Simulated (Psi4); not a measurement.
# [SiF5]− (SMILES F[Si-](F)(F)(F)F): MP2/aug-cc-pVTZ (density fitting, density fitting for correlation, sweep point 9)

Aim: the vertical ionisation energy of [SiF5]− at MP2/aug-cc-pVTZ (density fitting, density fitting for correlation, sweep point 9), from 2 runs. The job is set up through a Python script.

Program for the calculation: Psi4 1.11.

## 1. Starting point

[SiF5]− has 6 atoms, charge -1, and is taken as a singlet. As SMILES, `F[Si-](F)(F)(F)F`. Geometry: relaxed at PBE0-D4/def2-TZVPD.

Bond lengths: F1–Si2 1.669 Å, Si2–F3 1.628 Å, Si2–F4 1.628 Å, Si2–F5 1.669 Å, Si2–F6 1.627 Å. Angles: F1–Si2–F3 90.0°, F1–Si2–F4 90.0°, F1–Si2–F5 180.0°, F1–Si2–F6 90.0°, F3–Si2–F4 120.0°, F3–Si2–F5 90.0°, F3–Si2–F6 120.0°, F4–Si2–F5 90.0°, F4–Si2–F6 120.0°, F5–Si2–F6 90.0°.

## 2. A single-point energy at MP2/aug-cc-pVTZ (density fitting, density fitting for correlation, sweep point 9)

Contents of job.py:

```python
import psi4

psi4.set_memory(1600000000)
psi4.set_num_threads(1)
psi4.set_output_file('output.dat', False)

molecule = psi4.geometry("""
-1 1
F     -1.35474466    -2.09003709     1.93413469
Si     0.00000000     0.00000000     0.00000000
F     -2.77166131     1.10265519    -0.74908744
F      1.23115657    -2.30244231    -1.62554241
F      1.35398877     2.08965915    -1.93507955
F      1.54107165     1.20016506     2.37538574
units bohr
symmetry c1
""")

psi4.set_options({
    'basis': 'aug-cc-pVTZ',
    'puream': True,
    'scf_type': 'df',
    'num_frozen_docc': 10,
})

e_tot = psi4.energy("mp2")
print('E =', round(e_tot, 9))
```

Command:

```bash
python job.py
```

output.dat:

```text
[...]
  Running in c1 symmetry.
[...]
  Nuclear repulsion =  371.609766916159685
[...]
  Multiplicity = 1
[...]
  Nalpha       = 30
  Nbeta        = 30
[...]
    Number of basis functions: 280
[...]
   @DF-RHF iter   1:  -786.57551193519907   -1.47191e+00   2.51305e-03 ADIIS/DIIS
[...]
   @DF-RHF iter  10:  -786.72339104224898   -1.09139e-11   2.27366e-09 DIIS
[...]
    Orbital Energies [Eh]
    ---------------------
    Doubly Occupied:
       1A    -68.707781     2A    -26.090551     3A    -26.090500
       4A    -26.090494     5A    -26.054694     6A    -26.054691
       7A     -6.031376     8A     -4.142190     9A     -4.142187
      10A     -4.139993    11A     -1.419908    12A     -1.386436
      13A     -1.386398    14A     -1.353080    15A     -1.336297
      16A     -0.618591    17A     -0.538273    18A     -0.538267
      19A     -0.534116    20A     -0.500418    21A     -0.500407
      22A     -0.470799    23A     -0.470761    24A     -0.442618
      25A     -0.437671    26A     -0.420368    27A     -0.412532
      28A     -0.412530    29A     -0.393084    30A     -0.393040
[...]
  @DF-RHF Final Energy:  -786.72339104224898
   => Energetics <=
    Nuclear Repulsion Energy =            371.6097669161596855
    One-Electron Energy =               -1853.6462100953010577
    Two-Electron Energy =                 695.3130521368923382
    Total Energy =                       -786.7233910422489771
[...]
 Multipole Moments:
 ------------------------------------------------------------------------------------
     Multipole            Electronic (a.u.)      Nuclear  (a.u.)        Total (a.u.)
 ------------------------------------------------------------------------------------
 L = 1.  Multiply by 2.5417464519 to convert [e a0] to [Debye]
 Dipole X            :          0.0001392            0.0000218            0.0001610
 Dipole Y            :          0.0000784            0.0000000            0.0000784
 Dipole Z            :          0.0002058            0.0000218            0.0002276
 Magnitude           :                                                    0.0002896
[...]
```

Standard output:

```text
E = -788.156060092
```

It took 9.3 s on 1 thread of Intel Xeon at 2.60GHz (Ice Lake), shared host; peak memory 0.81 GiB.

## 3. Doublet neutral SiF5, same level

Contents of calc.py:

```python
import psi4

psi4.set_memory(1600000000)
psi4.set_num_threads(1)
psi4.core.set_output_file('run.log', False)

mol = psi4.geometry("""
0 2
F     -1.35474466    -2.09003709     1.93413469
Si     0.00000000     0.00000000     0.00000000
F     -2.77166131     1.10265519    -0.74908744
F      1.23115657    -2.30244231    -1.62554241
F      1.35398877     2.08965915    -1.93507955
F      1.54107165     1.20016506     2.37538574
units au
symmetry c1
""")

psi4.set_options({
    'reference': 'uhf',
    'puream': True,
    'scf_type': 'df',
    'num_frozen_docc': 10,
    'maxiter': 100,
})

e_tot = psi4.energy('mp2/aug-cc-pVTZ', molecule=mol)
print(f'total energy {e_tot:.8f} hartree = {e_tot * 27.211386:.5f} eV')
```

Command:

```bash
python calc.py
```

run.log:

```text
[...]
  Running in c1 symmetry.
[...]
  Nuclear repulsion =  371.609766916159685
[...]
  Multiplicity = 2
[...]
  Nalpha       = 30
  Nbeta        = 29
[...]
    Number of basis functions: 280
[...]
   @DF-UHF iter   1:  -786.28339217563985   -1.17979e+00   1.86827e-03 ADIIS/DIIS
[...]
   @DF-UHF iter  53:  -786.38933810961817   -4.93401e-11   9.07140e-09 DIIS
[...]
   @S^2 Observed:                7.879345335E-01
[...]
    Orbital Energies [Eh]
    ---------------------
    Alpha Occupied:
       1A    -68.975274     2A    -26.440346     3A    -26.440337
       4A    -26.351426     5A    -26.351366     6A    -26.313332
       7A     -6.298806     8A     -4.409388     9A     -4.408684
      10A     -4.408435    11A     -1.742948    12A     -1.729458
      13A     -1.642289    14A     -1.640720    15A     -1.607908
      16A     -0.904399    17A     -0.858189    18A     -0.855562
      19A     -0.854797    20A     -0.810439    21A     -0.805218
      22A     -0.750894    23A     -0.744015    24A     -0.723347
      25A     -0.710012    26A     -0.708145    27A     -0.706322
      28A     -0.703400    29A     -0.671883    30A     -0.664588
    Alpha Virtual:
[...]
  @DF-UHF Final Energy:  -786.38933810961817
   => Energetics <=
    Nuclear Repulsion Energy =            371.6097669161596855
    One-Electron Energy =               -1837.2672863218144812
    Two-Electron Energy =                 679.2681812960365733
    Total Energy =                       -786.3893381096181656
  UHF NO Occupations:
  HONO-2 :   28  A 1.9979545
  HONO-1 :   29  A 1.9851995
  HONO-0 :   30  A 1.0000000
  LUNO+0 :   31  A 0.0148005
  LUNO+1 :   32  A 0.0020455
[...]
 Multipole Moments:
 ------------------------------------------------------------------------------------
     Multipole            Electronic (a.u.)      Nuclear  (a.u.)        Total (a.u.)
 ------------------------------------------------------------------------------------
 L = 1.  Multiply by 2.5417464519 to convert [e a0] to [Debye]
 Dipole X            :         -0.0743999            0.0000218           -0.0743781
 Dipole Y            :         -0.0581636            0.0000000           -0.0581636
 Dipole Z            :         -0.1148390            0.0000218           -0.1148172
 Magnitude           :                                                    0.1486543
[...]
```

The script printed:

```text
total energy -787.83281002 hartree = -21438.02270 eV
```

It took 30 s on 1 thread of Intel Xeon at 2.60GHz (Ice Lake), shared host; peak memory 0.81 GiB.

## 4. Summary of results

At MP2/aug-cc-pVTZ (density fitting, density fitting for correlation, sweep point 9), 10 core orbitals frozen:

```
                                                                        quantity          value
                                                   singlet [SiF5]−: total energy  -788.15606 Eh
                            singlet [SiF5]−: HOMO energy (Hartree–Fock orbitals)      -10.70 eV
                            singlet [SiF5]−: LUMO energy (Hartree–Fock orbitals)        4.67 eV
          singlet [SiF5]−: HOMO–LUMO gap (to an unbound level, set by the basis)       15.37 eV
                   singlet [SiF5]−: correlation energy (10 core orbitals frozen)    -1432.7 mEh
                                              doublet neutral SiF5: total energy  -787.83281 Eh
doublet neutral SiF5: HOMO energy (Hartree–Fock orbitals) (highest over α and β)      -12.49 eV
 doublet neutral SiF5: LUMO energy (Hartree–Fock orbitals) (lowest over α and β)       -7.46 eV
              doublet neutral SiF5: correlation energy (10 core orbitals frozen)    -1443.5 mEh
                         doublet neutral SiF5: ⟨S²⟩ of the reference determinant          0.788
                             vertical detachment energy (to the doublet neutral)       8.796 eV
```

**Reading.** Removing an electron at fixed nuclei costs 8.80 eV (849 kJ/mol).
